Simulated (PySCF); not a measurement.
# C₅H₁₂SSi: runs on many settings, part 3 of 3

PySCF 2.14.0. Atoms count from 0. Earlier steps stand in the parts before.

## 5. Nuclear shieldings: PBE0/pcSseg-1 in cyclohexane

What the job is given:

```
{"job": {"kind": "nmr", "xc": "PBE0", "basis": "pcSseg-1", "solvent": "cyclohexane", "pop": true}, "charge": 0, "multiplicity": 1}
C      3.783580     0.426499     0.373602
S      2.253522     1.127847    -0.313393
Si     0.912808    -0.481415     0.147101
C     -0.785378    -0.037151    -0.539739
C     -1.602109     1.037410     0.209045
C     -2.799822     0.079453     0.256613
C     -1.908433    -1.054717    -0.266108
H      3.651196     0.225447     1.431807
H      4.035326    -0.486923    -0.155924
H      4.563129     1.166899     0.230281
H      0.888373    -0.634896     1.604155
H      1.452447    -1.699686    -0.461164
H     -0.723837     0.198532    -1.603352
H     -1.208371     1.278621     1.194877
H     -1.758787     1.965826    -0.335806
H     -3.593388     0.352827    -0.436365
H     -3.235785    -0.082165     1.240709
H     -1.652098    -1.783063     0.501274
H     -2.282178    -1.590094    -1.137073
```

Method: GIAO PBE0/pcSseg-1 NMR shielding, non-relativistic, IEF-PCM cyclohexane.

Standard output:

```text
coarse grid: 16120 points
cycle   1  E = -884.7894943036  dE =  6.121e-01  |g| = 3.856e-01  |ddm| = 3.894e+00
cycle   2  E = -884.7793533033  dE =  1.014e-02  |g| = 4.476e-01  |ddm| = 8.539e-01
cycle   3  E = -884.8311895075  dE = -5.184e-02  |g| = 4.761e-02  |ddm| = 4.667e-01
cycle   4  E = -884.8316601092  dE = -4.706e-04  |g| = 1.713e-02  |ddm| = 6.318e-02
cycle   5  E = -884.8317262438  dE = -6.613e-05  |g| = 5.000e-03  |ddm| = 2.528e-02
cycle   6  E = -884.8317323077  dE = -6.064e-06  |g| = 1.338e-03  |ddm| = 6.887e-03
final grid: 144176 points
cycle   7  E = -884.8771549339  dE = -3.340e-05  |g| = 1.037e-02  |ddm| = 3.078e-02
cycle   8  E = -884.8771374276  dE =  1.751e-05  |g| = 1.332e-02  |ddm| = 1.995e-02
cycle   9  E = -884.8771821075  dE = -4.468e-05  |g| = 4.415e-04  |ddm| = 1.131e-02
cycle  10  E = -884.8771821445  dE = -3.694e-08  |g| = 1.395e-04  |ddm| = 5.422e-04
cycle  11  E = -884.8771821488  dE = -4.311e-09  |g| = 4.755e-05  |ddm| = 1.759e-04
cycle  12  E = -884.8771821493  dE = -5.743e-10  |g| = 1.087e-05  |ddm| = 5.905e-05
converged SCF energy = -884.8771821493

GIAO shielding tensors (ppm)
atom      isotropic    diamagn.    paramagn.     s11        s22        s33       span
  0 C      172.908     250.618     -77.711    163.153    163.691    191.879     28.726
  1 S      735.235    1060.814    -325.579    628.478    656.172    921.055    292.577
  2 Si     363.119     881.209    -518.089    323.921    342.236    423.202     99.281
  3 C      170.164     251.090     -80.926    152.758    172.364    185.371     32.612
  4 C      161.931     247.516     -85.585    149.231    153.267    183.295     34.064
  5 C      165.272     253.205     -87.933    150.030    164.188    181.597     31.567
  6 C      164.042     249.203     -85.160    148.821    159.631    183.675     34.854
  7 H       29.758      29.523       0.235     23.885     27.862     37.526     13.641
  8 H       29.691      29.110       0.582     23.988     27.609     37.477     13.489
  9 H       29.552      27.864       1.688     23.568     26.574     38.515     14.947
 10 H       27.094      31.106      -4.012     23.643     26.087     31.552      7.909
 11 H       27.104      30.798      -3.694     23.405     26.074     31.834      8.429
 12 H       29.315      32.885      -3.570     25.816     29.348     32.782      6.967
 13 H       29.528      31.389      -1.861     25.800     29.576     33.208      7.407
 14 H       29.400      30.755      -1.355     25.684     27.448     35.068      9.384
 15 H       29.315      29.670      -0.354     26.124     26.816     35.005      8.881
 16 H       29.561      29.485       0.076     26.082     26.493     36.107     10.025
 17 H       29.721      31.081      -1.360     26.190     28.991     33.982      7.792
 18 H       29.475      30.169      -0.693     26.021     26.648     35.757      9.735
```

Wall time 42 s (1 thread of Intel Xeon Platinum 8259CL at 2.50GHz, shared host); peak memory 1.1 GiB.

The references, computed at this level on geometries of the same kind, shield at (ppm): 1H TMS 31.71, 13C TMS 187.3, 29Si TMS 349.1. Their shielding less the atom's gives the shift. The references are single molecules in the same continuum. Atoms listed in one row are averaged.

| atoms | environment | σ (ppm) | δ (ppm) |
| --- | --- | --- | --- |
| C4, C6 | sp3 CH2 in a ring | 163.0 | 24.3 |
| C5 | sp3 CH2 in a ring | 165.3 | 22.0 |
| C3 | sp3 CH bonded to Si | 170.2 | 17.1 |
| C0 | methyl carbon bonded to S | 172.9 | 14.4 |
| H10, H11 | hydrogen on a silicon bonded to C, S | 27.10 | 4.61 |
| H12 | hydrogen on an sp3 CH bonded to Si | 29.32 | 2.39 |
| H15 | hydrogen on an sp3 CH2 in a ring | 29.32 | 2.39 |
| H14, H18 | hydrogen on an sp3 CH2 in a ring | 29.44 | 2.27 |
| H16 | hydrogen on an sp3 CH2 in a ring | 29.56 | 2.15 |
| H13, H17 | hydrogen on an sp3 CH2 in a ring | 29.62 | 2.08 |
| H7, H8, H9 | hydrogen on a methyl carbon bonded to S | 29.67 | 2.04 |
| S1 | sulfur bonded to C, Si | 735 | – |
| Si2 | silicon bonded to C, S, 2 H | 363.1 | -14.1 |

The run also stored atomic charges by several schemes (e):

| atoms | Mulliken | IAO | Hirshfeld | ESP fit |
| --- | --- | --- | --- | --- |
| C0 | -0.40 | -0.50 | -0.12 | -0.32 |
| S1 | -0.35 | -0.21 | -0.13 | -0.30 |
| Si2 | 0.65 | 0.69 | 0.30 | 0.01 |
| C3 | -0.57 | -0.39 | -0.11 | 0.15 |
| C4, C6 | -0.17 | -0.26 | -0.07 | -0.14 |
| C5 | -0.23 | -0.26 | -0.07 | -0.06 |

Mayer bond orders: C0–S1 0.99, S1–Si2 0.95, Si2–C3 0.90, C3–C4 1.01, C4–C5 1.05, C5–C6 1.05, C6–C3 1.01.

Ring of atoms C3, C4, C5, C6: NICS(0) 2.3, NICS(1) 0.8, NICS(1)zz 6.1 ppm (means of both faces).

## 6. NMR shieldings: PBE0/6-311G** in acetonitrile

Same as in step 5 but for these lines:

```diff
@@ -1,2 +1,2 @@
-{"job": {"kind": "nmr", "xc": "PBE0", "basis": "pcSseg-1", "solvent": "cyclohexane", "pop": true}, "charge": 0, "multiplicity": 1}
+{"job": {"kind": "nmr", "xc": "PBE0", "basis": "6-311G**", "solvent": "acetonitrile", "pop": true, "scf": {"damp": 0.2}}, "charge": 0, "multiplicity": 1}
 C      3.783580     0.426499     0.373602
```

Method: GIAO PBE0/6-311G** NMR shielding, non-relativistic, IEF-PCM acetonitrile.

Standard output:

```text
damping 0.20 in the first 6 cycles
final grid: 144176 points
cycle   1  E = -884.9562040268  dE =  5.969e-01  |g| = 4.090e-01  |ddm| = 3.354e+00
cycle   2  E = -884.9769058650  dE = -2.070e-02  |g| = 2.934e-01  |ddm| = 6.043e-01
cycle   3  E = -884.9839374126  dE = -7.032e-03  |g| = 2.402e-01  |ddm| = 4.160e-01
cycle   4  E = -884.9879786202  dE = -4.041e-03  |g| = 2.026e-01  |ddm| = 3.431e-01
cycle   5  E = -884.9907795160  dE = -2.801e-03  |g| = 1.738e-01  |ddm| = 2.921e-01
cycle   6  E = -884.9847482816  dE =  6.031e-03  |g| = 2.315e-01  |ddm| = 3.173e-01
cycle   7  E = -884.9745219455  dE =  1.023e-02  |g| = 3.087e-01  |ddm| = 4.189e-01
cycle   8  E = -884.9983329142  dE = -2.381e-02  |g| = 7.437e-03  |ddm| = 2.343e-01
cycle   9  E = -884.9983447152  dE = -1.180e-05  |g| = 2.795e-03  |ddm| = 8.463e-03
cycle  10  E = -884.9983466690  dE = -1.954e-06  |g| = 4.148e-04  |ddm| = 2.493e-03
cycle  11  E = -884.9983467067  dE = -3.767e-08  |g| = 8.524e-05  |ddm| = 4.386e-04
cycle  12  E = -884.9983467085  dE = -1.746e-09  |g| = 1.724e-05  |ddm| = 1.044e-04
cycle  13  E = -884.9983467085  dE = -6.617e-11  |g| = 6.843e-06  |ddm| = 1.788e-05
converged SCF energy = -884.9983467085

GIAO shielding tensors (ppm)
atom      isotropic    diamagn.    paramagn.     s11        s22        s33       span
  0 C      176.831     251.211     -74.381    166.488    167.066    196.937     30.449
  1 S      734.781    1059.483    -324.703    630.162    665.104    909.076    278.914
  2 Si     364.667     880.035    -515.368    325.166    345.069    423.765     98.600
  3 C      173.137     246.654     -73.517    155.870    175.442    188.100     32.231
  4 C      165.707     244.551     -78.843    153.146    156.845    187.131     33.985
  5 C      168.890     248.191     -79.301    153.697    167.555    185.419     31.722
  6 C      167.805     245.423     -77.618    152.345    163.472    187.598     35.252
  7 H       30.029      29.605       0.424     24.344     28.168     37.576     13.232
  8 H       29.982      29.356       0.626     24.425     27.942     37.579     13.154
  9 H       29.801      29.088       0.714     23.925     26.885     38.594     14.669
 10 H       27.238      30.766      -3.528     23.768     26.319     31.628      7.860
 11 H       27.286      30.518      -3.232     23.631     26.352     31.875      8.244
 12 H       29.472      31.736      -2.264     26.122     29.540     32.754      6.632
 13 H       29.761      30.728      -0.966     25.975     30.007     33.302      7.326
 14 H       29.635      30.610      -0.975     25.995     27.857     35.054      9.059
 15 H       29.586      30.013      -0.427     26.428     27.212     35.119      8.691
 16 H       29.806      29.472       0.334     26.438     26.824     36.156      9.718
 17 H       29.856      30.458      -0.602     26.301     29.314     33.953      7.652
 18 H       29.694      30.195      -0.501     26.250     27.069     35.762      9.512
```

Run time: 56 s. Hardware: 1 thread of Intel Xeon Platinum 8259CL at 2.50GHz, shared host; peak memory 1.1 GiB.

In short: σ C4 166.8, C5 168.9, C3 173.1, C0 176.8, H10 27.26, H12 29.47 ppm (means over like atoms).

## 7. Comparing the runs: spin-spin couplings

Couplings (Hz), each a mean over the pairs like the one named, with basis size and wall time:

| run | Si2–H10 | C3–H12 | C4–H14 | C5–H15 | C4–H13 | C0–H7 | C5–H16 | functions | time |
| --- | --- | --- | --- | --- | --- | --- | --- | --- | --- |
| B97-2/6-31++G** | -181.2 | 143.5 | 143.3 | 142.9 | 142.8 | 141.9 | 141.2 | 206 | 71 s |
| PBE0/def2-SVPD | -168.5 | 167.3 | 176.0 | 171.8 | 169.6 | 175.8 | 172.4 | 247 | 87 s |

## 8. Side by side: NMR shifts

Isotropic shieldings (ppm) of some atoms, chosen among heavy atoms and hydrogens apart, means over like atoms, with basis size and wall time:

| run | C4 | C5 | C3 | C0 | H15 | H7 | Si2 | functions | time |
| --- | --- | --- | --- | --- | --- | --- | --- | --- | --- |
| PBE0/pcSseg-1 in cyclohexane | 163.0 | 165.3 | 170.2 | 172.9 | 29.32 | 29.67 | 363.1 | 193 | 42 s |
| PBE0/6-311G** in acetonitrile | 166.8 | 168.9 | 173.1 | 176.8 | 29.59 | 29.94 | 364.7 | 214 | 56 s |

## 9. What came out

The summary covers parts 1 to 3.

| quantity | value |
| --- | --- |
| largest coupling of the table (B97-2/6-31++G**) | 1J(Si,H) Si2–H10, -181.2 Hz |
| lowest singlet (BP86/3-21G) | 5.32 eV (233 nm), f = 0.002 |
| brightest single state of those computed | state 11, 7.74 eV, f = 0.133 |
| lowest triplet | 5.05 eV |
| 13C shifts against TMS (PBE0/pcSseg-1, cyclohexane, means over atoms taken as alike) | 24.3, 22.0, 17.1, 14.4 ppm |
| 1H shifts against TMS (PBE0/pcSseg-1, cyclohexane, means over atoms taken as alike) | 4.61, 2.39, 2.39, 2.27, 2.15, 2.08, 2.04 ppm |
| 29Si shifts against TMS (PBE0/pcSseg-1, cyclohexane) | -14.1 ppm |
| shieldings of S (PBE0/pcSseg-1, cyclohexane) | S1 735.2 ppm |
| range of J(Si2,H10), mean over like pairs | -181.2 to -168.5 Hz |
| range of the shielding of C0 | 172.9 to 176.8 ppm |

**Reading.** Single values in the summary come from the first run of each kind that ended normally (B97-2/6-31++G**; BP86/3-21G; PBE0/pcSseg-1), which need not be the best level. Couplings across rotatable bonds belong to this one conformer; where others are populated, the observed values are averages. The lowest singlet, at 5.32 eV, is HOMO→LUMO 0.99 and is weak; of the 25 states computed, the strongest absorption comes from state 11 at 7.74 eV. The lowest triplet lies 0.27 eV below the lowest singlet (triplets in Tamm-Dancoff, singlets in full TDDFT). States above −ε(HOMO) lie where TDDFT describes them poorly and they hang on the basis; the brightest is among them. The basis of BP86/3-21G has no diffuse functions, so Rydberg states are missing and the high states are unreliable. At PBE0/pcSseg-1: The widest tensor belongs to S1: span 293 ppm, with a paramagnetic part of -326 ppm. The coupling Si2–H10, as a mean over pairs of its kind, runs from -181.2 Hz (B97-2/6-31++G**) to -168.5 Hz (PBE0/def2-SVPD). Couplings from bases without tight functions are rough.
